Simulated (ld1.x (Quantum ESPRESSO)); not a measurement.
# Re: generating and testing a TM potential

Task: generate the file, and judge it by its errors in other configurations, its logarithmic derivatives, its ghosts and its cutoff.

The numbers are computed with ld1.x (Quantum ESPRESSO) 7.5 (PBEsol, scalar-relativistic, spin-unpolarised reference atom).

## Step 1: Starting point

The settings as typed:

- element: rhenium (Re, Z = 75)
- type: norm-conserving Troullier–Martins (Kleinman–Bylander form)
- frozen core: [Xe] 4f14
- valence charge: 7
- reference configuration: 5d6 6s1 6p0
- partial waves: 6s (bound): rc 2.25 bohr; 6p (bound, empty): rc 2.65 bohr; 5d (bound): rc 1.60 bohr
- local potential: the d channel
- core correction: not asked for

The outer shells as boxes (Hund's rule for the drawing; the calculation is spin-unpolarised):

```
[Xe] core
4f [↑↓][↑↓][↑↓][↑↓][↑↓][↑↓][↑↓]
5d [↑↓][↑ ][↑ ][↑ ][↑ ]
6s [↑ ]
6p [  ][  ][  ]
```

## Step 2: The generation run

Input file Re.in:

```
 &input
   title='Re', zed=75., rel=1, dft='PBESOL', iswitch=3,
   config='[Xe] 4f14 5d6 6s1 6p0',
   nld=3, rlderiv=2.90, eminld=-2.0, emaxld=5.0, deld=0.02
 /
 &inputp
   pseudotype=2, tm=.true., lloc=2,
   nlcc=.false.,
   file_pseudopw='Re.UPF', file_wfcaegen='ae.wfc', file_wfcncgen='nc.wfc', file_beta='beta', file_chi='chi'
 /
3
6S  1  0   1.00   0.00  2.25  2.25  0.0
6P  2  1   0.00   0.00  2.65  2.65  0.0
5D  3  2   6.00   0.00  1.60  1.60  0.0
 &test
   configts(1)='5d6 6s1 6p0'
 /
```

The run is started by

```
$ ld1.x < Re.in > Re.out
```

What the program wrote to Re.out (without the banner and most projector matrices):

```text
     Program LD1 v.7.5
     --------------------------- All-electron run ----------------------------

     Re
     scalar relativistic calculation

     atomic number is 75.00
     dft =PBESOL   lsd =0 sic =0 latt =0  beta=0.20 tr2=1.0E-14
     Exchange-correlation= PBESOL
                           (   1   4  10   8   0   0   0)
     mesh =1275 r(mesh) = 100.23444 a.u. xmin = -7.00 dx = 0.01250
     1 Ry =  13.60569312 eV, c = 137.03599908

     n l     nl                  e(Ry)          e(Ha)          e(eV)
     1 0     1S 1( 2.00)     -5265.3888     -2632.6944    -71639.2637
     2 0     2S 1( 2.00)      -912.7982      -456.3991    -12419.2522
     2 1     2P 1( 6.00)      -796.5863      -398.2931    -10838.1082
     3 0     3S 1( 2.00)      -211.1888      -105.5944     -2873.3702
     3 1     3P 1( 6.00)      -176.9293       -88.4646     -2407.2453
     4 0     4S 1( 2.00)       -43.9195       -21.9598      -597.5556
     4 1     4P 1( 6.00)       -32.6825       -16.3412      -444.6676
     3 2     3D 1(10.00)      -138.0957       -69.0478     -1878.8875
     5 0     5S 1( 2.00)        -6.1102        -3.0551       -83.1337
     5 1     5P 1( 6.00)        -3.3087        -1.6544       -45.0173
     4 2     4D 1(10.00)       -18.5916        -9.2958      -252.9515
     4 3     4F 1(14.00)        -2.9497        -1.4748       -40.1321
     5 2     5D 1( 6.00)        -0.2963        -0.1481        -4.0309
     6 0     6S 1( 1.00)        -0.3919        -0.1959        -5.3319
     6 1     6P 1( 0.00)        -0.0751        -0.0375        -1.0214

     final scf error:  4.2E-15 reached in  35 iterations

     Etot =  -33374.699149 Ry,  -16687.349574 Ha, -454085.914690 eV

     Ekin =   36886.340236 Ry,   18443.170118 Ha,  501864.225682 eV
     Encl =  -82644.803754 Ry,  -41322.401877 Ha,-1124439.838089 eV
     Eh   =   13035.040799 Ry,    6517.520400 Ha,  177350.764961 eV
     Exc  =    -651.276430 Ry,    -325.638215 Ha,   -8861.067245 eV

     normalization and overlap integrals

     s(1S/1S) =  1.000000  <r> =   0.0180  <r2> =    0.0004  r(max) =   0.0112
     s(2S/2S) =  1.000000  <r> =   0.0762  <r2> =    0.0069  r(max) =   0.0644
     s(2P/2P) =  1.000000  <r> =   0.0684  <r2> =    0.0057  r(max) =   0.0527
     s(3S/3S) =  1.000000  <r> =   0.1975  <r2> =    0.0446  r(max) =   0.1818
     s(3P/3P) =  1.000000  <r> =   0.1979  <r2> =    0.0454  r(max) =   0.1795
     s(4S/4S) =  1.000000  <r> =   0.4406  <r2> =    0.2192  r(max) =   0.4148
     s(4P/4P) =  1.000000  <r> =   0.4687  <r2> =    0.2499  r(max) =   0.4306
     s(3D/3D) =  1.000000  <r> =   0.1793  <r2> =    0.0377  r(max) =   0.1470
     s(5S/5S) =  1.000000  <r> =   1.0370  <r2> =    1.2087  r(max) =   0.9347
     s(5P/5P) =  1.000000  <r> =   1.2130  <r2> =    1.6704  r(max) =   1.0592
     s(4D/4D) =  1.000000  <r> =   0.5001  <r2> =    0.2897  r(max) =   0.4415
     s(4F/4F) =  1.000000  <r> =   0.5809  <r2> =    0.4203  r(max) =   0.4148
     s(5D/5D) =  1.000000  <r> =   2.0257  <r2> =    5.0781  r(max) =   1.4478
     s(6S/6S) =  1.000000  <r> =   3.1546  <r2> =   11.4213  r(max) =   2.6052
     s(6P/6P) =  1.000000  <r> =   5.0565  <r2> =   30.5529  r(max) =   3.7906

     ------------------------ End of All-electron run ------------------------

     --------------------- Generating NC pseudopotential ---------------------

      Generating local pot.: lloc=2, matching radius rcloc =   1.6000

      Wfc   6S  rcut= 2.242  Using Troullier-Martins method

      Wfc   6P  rcut= 2.671  Using Troullier-Martins method

     ------------------- End of pseudopotential generation -------------------

     [... the all-electron block is printed once more ...]


     Computing logarithmic derivative in   2.89731
     Message from routine run_pseudo:
     Warning: convergence not achieved
     Computing logarithmic derivative in   2.89731
     Computing the partial wave expansion
     R is outside the sphere for l=    0 j= 0.00
     R is outside the sphere for l=    1 j= 0.00
       no projector for channel:   2

     ---------------------- Testing the pseudopotential ----------------------

     Re
     scalar relativistic calculation

     atomic number is 75.00   valence charge is  7.00
     dft =PBESOL   lsd =0 sic =0 latt =0  beta=0.20 tr2=1.0E-14
     mesh =1275 r(mesh) = 100.23444 xmin = -7.00 dx = 0.01250

     n l     nl             e AE (Ry)        e PS (Ry)    De AE-PS (Ry)
     3 2     5D   1( 6.00)       -0.29626       -0.29626       -0.00001
     1 0     6S   1( 1.00)       -0.39189       -0.39189        0.00000
     2 1     6P   1( 0.00)       -0.07507       -0.07507       -0.00000

     eps = 1.3E-11  iter =201

     Etot =  -33374.699149 Ry,  -16687.349574 Ha, -454085.914690 eV
     Etotps =   -21.362632 Ry,     -10.681316 Ha,    -290.653419 eV

     Ekin =      20.080595 Ry,      10.040297 Ha,     273.210413 eV
     Encl =     -57.931674 Ry,     -28.965837 Ha,    -788.200579 eV
     Ehrt =      20.564025 Ry,      10.282012 Ha,     279.787813 eV
     Ecxc =      -4.536178 Ry,      -2.268089 Ha,     -61.717847 eV
     Epseu=       0.460600 Ry,       0.230300 Ha,       6.266782 eV

     ---------------------- End of pseudopotential test ----------------------
```

It took 5 s on 1 thread of Neoverse-V1, shared host. (Generation and the later configuration tests together.)

Partial waves on a coarse radial grid (AE all-electron, PS pseudo):

```tsv
r (bohr)	5d AE	5d PS	6p AE	6p PS
0.132	0.2080	0.0032	-0.0718	0.0017
0.265	-0.1824	0.0250	0.0510	0.0068
0.398	-0.3314	0.0786	0.1035	0.0149
0.530	-0.1689	0.1672	0.0158	0.0256
0.663	0.0914	0.2852	-0.0917	0.0385
0.795	0.3298	0.4153	-0.1608	0.0527
0.928	0.5126	0.5397	-0.1837	0.0680
1.060	0.6348	0.6399	-0.1696	0.0838
1.193	0.7079	0.7079	-0.1304	0.1002
1.325	0.7429	0.7427	-0.0775	0.1172
1.458	0.7510	0.7510	-0.0177	0.1354
1.590	0.7409	0.7409	0.0429	0.1553
1.723	0.7186	0.7186	0.1020	0.1778
1.855	0.6892	0.6892	0.1568	0.2032
1.988	0.6553	0.6553	0.2074	0.2321
2.120	0.6197	0.6197	0.2526	0.2634
2.252	0.5835	0.5835	0.2926	0.2961
2.385	0.5473	0.5473	0.3280	0.3287
2.518	0.5122	0.5122	0.3586	0.3586
2.650	0.4787	0.4787	0.3846	0.3846
2.782	0.4468	0.4468	0.4065	0.4065
2.915	0.4162	0.4162	0.4248	0.4248
3.048	0.3874	0.3874	0.4397	0.4397
3.180	0.3604	0.3604	0.4514	0.4514
3.312	0.3352	0.3352	0.4602	0.4602
3.445	0.3113	0.3113	0.4666	0.4666
```

## Step 3: Testing the new file in other configurations

Input file Re.test.in:

```
 &input
   title='Re', zed=75., rel=1, dft='PBESOL', iswitch=2,
   config='[Xe] 4f14 5d6 6s1 6p0'
 /
 &test
   file_pseudo='Re.UPF', nconf=8,
   configts(1)='5d6 6s1 6p0',
   configts(2)='5d5 6s2 6p0',
   configts(3)='5d5 6s1 6p0',
   configts(4)='5d5 6s0 6p0',
   configts(5)='5d6 6s0 6p0',
   configts(6)='5d4 6s2 6p1',
   configts(7)='5d5 6s1.5 6p0',
   configts(8)='5d5 6s1 6p1'
 /
```

The run is started by

```
$ ld1.x < Re.test.in > Re.test.out
```

Re.test.out, the pseudopotential blocks, each with the warnings that came before it:

```text
     Warning: convergence not achieved
     ---------------------- Testing the pseudopotential ----------------------

     Re
     scalar relativistic calculation

     atomic number is 75.00   valence charge is  7.00
     dft =PBESOL   lsd =0 sic =0 latt =0  beta=0.20 tr2=1.0E-14
     mesh =1275 r(mesh) = 100.23444 xmin = -7.00 dx = 0.01250

     n l     nl             e AE (Ry)        e PS (Ry)    De AE-PS (Ry)
     3 2     5D   1( 6.00)       -0.29626       -0.29626       -0.00001
     1 0     6S   1( 1.00)       -0.39189       -0.39189        0.00000
     2 1     6P   1( 0.00)       -0.07507       -0.07507       -0.00000

     eps = 3.8E-10  iter =201

     Etot =  -33374.699149 Ry,  -16687.349574 Ha, -454085.914690 eV
     Etotps =   -21.362632 Ry,     -10.681316 Ha,    -290.653419 eV

     Ekin =      20.080595 Ry,      10.040297 Ha,     273.210413 eV
     Encl =     -57.931674 Ry,     -28.965837 Ha,    -788.200579 eV
     Ehrt =      20.564025 Ry,      10.282012 Ha,     279.787813 eV
     Ecxc =      -4.536178 Ry,      -2.268089 Ha,     -61.717847 eV
     Epseu=       0.460600 Ry,       0.230300 Ha,       6.266782 eV

     ---------------------- End of pseudopotential test ----------------------

     Warning: convergence not achieved
     ---------------------- Testing the pseudopotential ----------------------

     Re
     scalar relativistic calculation

     atomic number is 75.00   valence charge is  7.00
     dft =PBESOL   lsd =0 sic =0 latt =0  beta=0.20 tr2=1.0E-14
     mesh =1275 r(mesh) = 100.23444 xmin = -7.00 dx = 0.01250

     n l     nl             e AE (Ry)        e PS (Ry)    De AE-PS (Ry)
     3 2     5D   1( 5.00)       -0.39678       -0.39942        0.00264
     1 0     6S   1( 2.00)       -0.43955       -0.43851       -0.00104
     2 1     6P   1( 0.00)       -0.09452       -0.09286       -0.00166

     eps = 1.1E-10  iter =201

     Etot =  -33374.768986 Ry,  -16687.384493 Ha, -454086.864870 eV
     Etotps =   -21.431093 Ry,     -10.715547 Ha,    -291.584880 eV
     dEtot_ae =      -0.069837 Ry
     dEtot_ps =      -0.068461 Ry,   Delta E=      -0.001376 Ry

     Ekin =      18.214312 Ry,       9.107156 Ha,     247.818342 eV
     Encl =     -56.143246 Ry,     -28.071623 Ha,    -763.867778 eV
     Ehrt =      19.883238 Ry,       9.941619 Ha,     270.525234 eV
     Ecxc =      -4.386693 Ry,      -2.193347 Ha,     -59.684000 eV
     Epseu=       1.001296 Ry,       0.500648 Ha,      13.623322 eV

     ---------------------- End of pseudopotential test ----------------------

     Warning: convergence not achieved
     Warning: n=2, l=1 expected 0 nodes, found 1
     ---------------------- Testing the pseudopotential ----------------------

     Re
     scalar relativistic calculation

     atomic number is 75.00   valence charge is  7.00
     dft =PBESOL   lsd =0 sic =0 latt =0  beta=0.20 tr2=1.0E-14
     mesh =1275 r(mesh) = 100.23444 xmin = -7.00 dx = 0.01250

     n l     nl             e AE (Ry)        e PS (Ry)    De AE-PS (Ry)
     3 2     5D   1( 5.00)       -0.95461       -0.95692        0.00231
     1 0     6S   1( 1.00)       -0.93554       -0.93487       -0.00067
     2 1     6P   1( 0.00)       -0.50957       -0.50957        0.00000

     eps = 2.5E-11  iter =201

     Etot =  -33374.086003 Ry,  -16687.043002 Ha, -454077.572420 eV
     Etotps =   -20.748663 Ry,     -10.374331 Ha,    -282.299938 eV
     dEtot_ae =       0.613145 Ry
     dEtot_ps =       0.613970 Ry,   Delta E=      -0.000824 Ry

     Ekin =      18.788167 Ry,       9.394084 Ha,     255.626037 eV
     Encl =     -52.384610 Ry,     -26.192305 Ha,    -712.728928 eV
     Ehrt =      16.226986 Ry,       8.113493 Ha,     220.779398 eV
     Ecxc =      -3.977087 Ry,      -1.988543 Ha,     -54.111025 eV
     Epseu=       0.597881 Ry,       0.298940 Ha,       8.134579 eV

     ---------------------- End of pseudopotential test ----------------------

     ---------------------- Testing the pseudopotential ----------------------

     Re
     scalar relativistic calculation

     atomic number is 75.00   valence charge is  7.00
     dft =PBESOL   lsd =0 sic =0 latt =0  beta=0.20 tr2=1.0E-14
     mesh =1275 r(mesh) = 100.23444 xmin = -7.00 dx = 0.01250

     n l     nl             e AE (Ry)        e PS (Ry)    De AE-PS (Ry)
     3 2     5D   1( 5.00)       -1.57624       -1.57673        0.00048
     1 0     6S   1( 0.00)       -1.47335       -1.47005       -0.00330
     2 1     6P   1( 0.00)       -0.97572       -0.97572        0.00000

     eps = 3.5E-15  iter =  7

     Etot =  -33372.884760 Ry,  -16686.442380 Ha, -454061.228673 eV
     Etotps =   -19.548461 Ry,      -9.774230 Ha,    -265.970360 eV
     dEtot_ae =       1.814389 Ry
     dEtot_ps =       1.814171 Ry,   Delta E=       0.000217 Ry

     Ekin =      19.383844 Ry,       9.691922 Ha,     263.730633 eV
     Encl =     -48.111695 Ry,     -24.055847 Ha,    -654.592955 eV
     Ehrt =      12.726503 Ry,       6.363251 Ha,     173.152890 eV
     Ecxc =      -3.547113 Ry,      -1.773556 Ha,     -48.260928 eV

     ---------------------- End of pseudopotential test ----------------------

     ---------------------- Testing the pseudopotential ----------------------

     Re
     scalar relativistic calculation

     atomic number is 75.00   valence charge is  7.00
     dft =PBESOL   lsd =0 sic =0 latt =0  beta=0.20 tr2=1.0E-14
     mesh =1275 r(mesh) = 100.23444 xmin = -7.00 dx = 0.01250

     n l     nl             e AE (Ry)        e PS (Ry)    De AE-PS (Ry)
     3 2     5D   1( 6.00)       -0.82544       -0.82416       -0.00129
     1 0     6S   1( 0.00)       -0.86437       -0.86427       -0.00010
     2 1     6P   1( 0.00)       -0.46475       -0.46475        0.00000

     eps = 8.0E-15  iter =  7

     Etot =  -33374.075631 Ry,  -16687.037815 Ha, -454077.431293 eV
     Etotps =   -20.738723 Ry,     -10.369361 Ha,    -282.164695 eV
     dEtot_ae =       0.623518 Ry
     dEtot_ps =       0.623910 Ry,   Delta E=      -0.000391 Ry

     Ekin =      20.906758 Ry,      10.453379 Ha,     284.450928 eV
     Encl =     -54.515193 Ry,     -27.257596 Ha,    -741.716980 eV
     Ehrt =      17.051543 Ry,       8.525772 Ha,     231.998062 eV
     Ecxc =      -4.181831 Ry,      -2.090915 Ha,     -56.896706 eV

     ---------------------- End of pseudopotential test ----------------------

     Warning: convergence not achieved
     Warning: n=1, l=0 expected 0 nodes, found 1
     ---------------------- Testing the pseudopotential ----------------------

     Re
     scalar relativistic calculation

     atomic number is 75.00   valence charge is  7.00
     dft =PBESOL   lsd =0 sic =0 latt =0  beta=0.20 tr2=1.0E-14
     mesh =1275 r(mesh) = 100.23444 xmin = -7.00 dx = 0.01250

     n l     nl             e AE (Ry)        e PS (Ry)    De AE-PS (Ry)
     3 2     5D   1( 4.00)       -0.62612       -1.10320        0.47708  !
     1 0     6S   1( 2.00)       -0.57352       -1.00826        0.43474  !
     2 1     6P   1( 1.00)       -0.17608       -0.17608        0.00000

     eps = 5.1E-10  iter =201

     Etot =  -33374.393836 Ry,  -16687.196918 Ha, -454081.760703 eV
     Etotps =   -20.867103 Ry,     -10.433552 Ha,    -283.911404 eV
     dEtot_ae =       0.305312 Ry
     dEtot_ps =       0.495529 Ry,   Delta E=      -0.190217 Ry

     Ekin =      16.164284 Ry,       8.082142 Ha,     219.926287 eV
     Encl =     -49.943511 Ry,     -24.971756 Ha,    -679.516087 eV
     Ehrt =      15.400262 Ry,       7.700131 Ha,     209.531240 eV
     Ecxc =      -3.777240 Ry,      -1.888620 Ha,     -51.391970 eV
     Epseu=       1.289102 Ry,       0.644551 Ha,      17.539126 eV

     ---------------------- End of pseudopotential test ----------------------

     Warning: convergence not achieved
     ---------------------- Testing the pseudopotential ----------------------

     Re
     scalar relativistic calculation

     atomic number is 75.00   valence charge is  7.00
     dft =PBESOL   lsd =0 sic =0 latt =0  beta=0.20 tr2=1.0E-14
     mesh =1275 r(mesh) = 100.23444 xmin = -7.00 dx = 0.01250

     n l     nl             e AE (Ry)        e PS (Ry)    De AE-PS (Ry)
     3 2     5D   1( 5.00)       -0.66652       -0.66903        0.00251
     1 0     6S   1( 1.50)       -0.68108       -0.68030       -0.00078
     2 1     6P   1( 0.00)       -0.29350       -0.36962        0.07612  !

     eps = 4.1E-11  iter =201

     Etot =  -33374.489540 Ry,  -16687.244770 Ha, -454083.062825 eV
     Etotps =   -21.151992 Ry,     -10.575996 Ha,    -287.787517 eV
     dEtot_ae =       0.209608 Ry
     dEtot_ps =       0.210640 Ry,   Delta E=      -0.001032 Ry

     Ekin =      18.499756 Ry,       9.249878 Ha,     251.702007 eV
     Encl =     -54.336807 Ry,     -27.168403 Ha,    -739.289919 eV
     Ehrt =      18.050213 Ry,       9.025106 Ha,     245.585657 eV
     Ecxc =      -4.187216 Ry,      -2.093608 Ha,     -56.969979 eV
     Epseu=       0.822062 Ry,       0.411031 Ha,      11.184717 eV

     ---------------------- End of pseudopotential test ----------------------

     Warning: convergence not achieved
     ---------------------- Testing the pseudopotential ----------------------

     Re
     scalar relativistic calculation

     atomic number is 75.00   valence charge is  7.00
     dft =PBESOL   lsd =0 sic =0 latt =0  beta=0.20 tr2=1.0E-14
     mesh =1275 r(mesh) = 100.23444 xmin = -7.00 dx = 0.01250

     n l     nl             e AE (Ry)        e PS (Ry)    De AE-PS (Ry)
     3 2     5D   1( 5.00)       -0.50956       -0.95692        0.44736  !
     1 0     6S   1( 1.00)       -0.52263       -0.93487        0.41224  !
     2 1     6P   1( 1.00)       -0.15586       -0.15586        0.00000

     eps = 2.5E-11  iter =201

     Etot =  -33374.413070 Ry,  -16687.206535 Ha, -454082.022393 eV
     Etotps =   -20.904525 Ry,     -10.452262 Ha,    -284.420550 eV
     dEtot_ae =       0.286079 Ry
     dEtot_ps =       0.458107 Ry,   Delta E=      -0.172029 Ry

     Ekin =      18.632305 Ry,       9.316153 Ha,     253.505425 eV
     Encl =     -52.384610 Ry,     -26.192305 Ha,    -712.728928 eV
     Ehrt =      16.226986 Ry,       8.113493 Ha,     220.779398 eV
     Ecxc =      -3.977087 Ry,      -1.988543 Ha,     -54.111025 eV
     Epseu=       0.597881 Ry,       0.298940 Ha,       8.134579 eV

     ---------------------- End of pseudopotential test ----------------------
```

2 tests gave no usable energy difference (5d4 6s2 6p1; 5d5 6s1 6p1).

Energies count from the reference configuration 5d6 6s1 6p0; the error is all-electron less pseudo. A star marks tests that logged a warning.

```tsv
valence configuration	charge	ΔE all-electron (eV)	error AE − PS (meV)
5d5 6s2 6p0 *	0	-0.950	-19
5d5 6s1 6p0 *	+1	8.342	-11
5d5 6s0 6p0	+2	24.686	+3.0
5d6 6s0 6p0	+1	8.483	-5.3
5d5 6s1.5 6p0 *	+0.5	2.852	-14
```

## Step 4: Logarithmic derivatives

Taken from the files of the generation run. The phase is arctan(r·u′/u) with u = r·R, unwrapped, with energies in Ry. A pole is an energy at which the radial function vanishes at the test radius. The pseudo phase is shifted by a multiple of π to meet the all-electron one at the reference energy. Levels narrower than the energy grid can be missing from the poles. The last column is the largest difference on the grid between −1 and +1 Ry.

| channel | radius (bohr) | reference (Ry) | poles AE | poles PS | window around the reference with phases within 0.05 rad (Ry) | largest difference near zero (rad) |
| --- | --- | --- | --- | --- | --- | --- |
| s | 2.90 | -0.39 | 1.27 | 1.22 | below 2.6 | 0.004 |
| p | 2.90 | -0.08 | 2.68 | -0.43, 2.76 | -0.4 to 0.4 | 3.112 |
| d | 2.90 | -0.30 | 0.08 | 0.07 | the whole range | 0.001 |

Phases (rad) along the scan:

```tsv
E (Ry)	p AE	p PS	d AE	d PS
-2.00	1.316	4.439	1.315	1.315
-1.52	1.270	4.392	1.266	1.266
-1.04	1.199	4.317	1.157	1.157
-0.56	1.067	4.153	0.574	0.573
-0.08	0.742	0.742	-1.450	-1.450
0.40	-0.217	-0.169	-1.702	-1.702
0.88	-1.060	-1.014	-1.831	-1.831
1.36	-1.339	-1.312	-1.993	-1.995
1.84	-1.461	-1.443	-2.361	-2.370
2.32	-1.532	-1.519	-3.421	-3.449
2.80	-1.583	-1.575	-4.206	-4.219
3.28	-1.625	-1.622	-4.457	-4.463
3.76	-1.667	-1.672	-4.569	-4.574
4.24	-1.714	-1.735	-4.634	-4.638
4.72	-1.779	-1.842	-4.680	-4.684
```

## Step 5: Plane-wave convergence, by spherical Bessel functions

This step uses the generator's waves and projectors in a separate script. Basis: spherical Bessel functions vanishing at 20 bohr, q² up to the cutoff; potential fixed at the reference.

All-electron valence levels (Ry): 6s -0.3919, 6p -0.0751, 5d -0.2963. The lowest levels of each channel (Ry) by cutoff; the last column sums, over occupied levels, occupation times the distance from the level at 400 Ry. A positive value at high cutoff is not a bound level.

```tsv
cutoff (Ry)	s #1	s #2	p #1	p #2	d #1	f #1	Σ f·Δε (mRy)
8	-1.4340	-0.3815	-0.0749	0.0529	-0.0165	0.1103	1688.8
12	-2.6293	-0.3888	-0.0750	0.0529	-0.1352	0.1103	969.7
18	-3.1501	-0.3914	-0.3188	-0.0749	-0.2499	0.1103	278.7
25	-3.2060	-0.3915	-0.4230	-0.0750	-0.2861	0.1103	61.4
35	-3.2082	-0.3918	-0.4328	-0.0750	-0.2958	0.1103	2.6
45	-3.2093	-0.3918	-0.4331	-0.0750	-0.2960	0.1103	1.6
55	-3.2095	-0.3919	-0.4336	-0.0750	-0.2962	0.1103	0.7
70	-3.2097	-0.3919	-0.4342	-0.0750	-0.2963	0.1103	0.1
400	-3.2097	-0.3919	-0.4342	-0.0750	-0.2963	0.1103	0.0
```

The sum stays within 10 mRy from 35 Ry and within 1 mRy from 55 Ry. The sum leaves out empty levels, which can need more. Ghost test: ghost states, bound below the all-electron valence or empty levels of the same l: s at -43.7 eV, p at -5.9 eV.

## Step 6: What came out

| quantity | value |
| --- | --- |
| cutoffs for 10 and 1 mRy, occupied levels | 35 Ry and 55 Ry |
| bound ghosts | s at -43.67 eV, p at -5.91 eV |
| largest test error (AE − PS) | -19 meV, for 5d5 6s2 6p0 (one of 6 tests with a warning) (2 tests unsolved) |
| largest phase difference near zero energy, channels read | 3.112 rad |

In words: It has a bound ghost (s, p), a state that the atom doesn't have, and that rules the file out. By total energies transferability is good where solved: the largest error is 19 meV on 1.0 eV, for 5d5 6s2 6p0. Atomic tests can pass in spite of a ghost, since they solve only for the levels asked. Of the tests 2 gave no usable energy difference, which is a warning in itself. The potential is soft on the atom at that tolerance: the looser tolerance needs 35 Ry. The slowest occupied level is 5d: taken alone it needs 35 Ry to come within 1 mRy, against 18 Ry for 6s. Of the channels read, p scatters worst near zero energy, by up to 3.11 rad. A step near π is an extra or missing state, not a misfit of shape. The pseudo curves have a pole with no partner nearby in the atom's: p at -0.43 Ry. These are tests on the free atom; a crystal test is still owed.
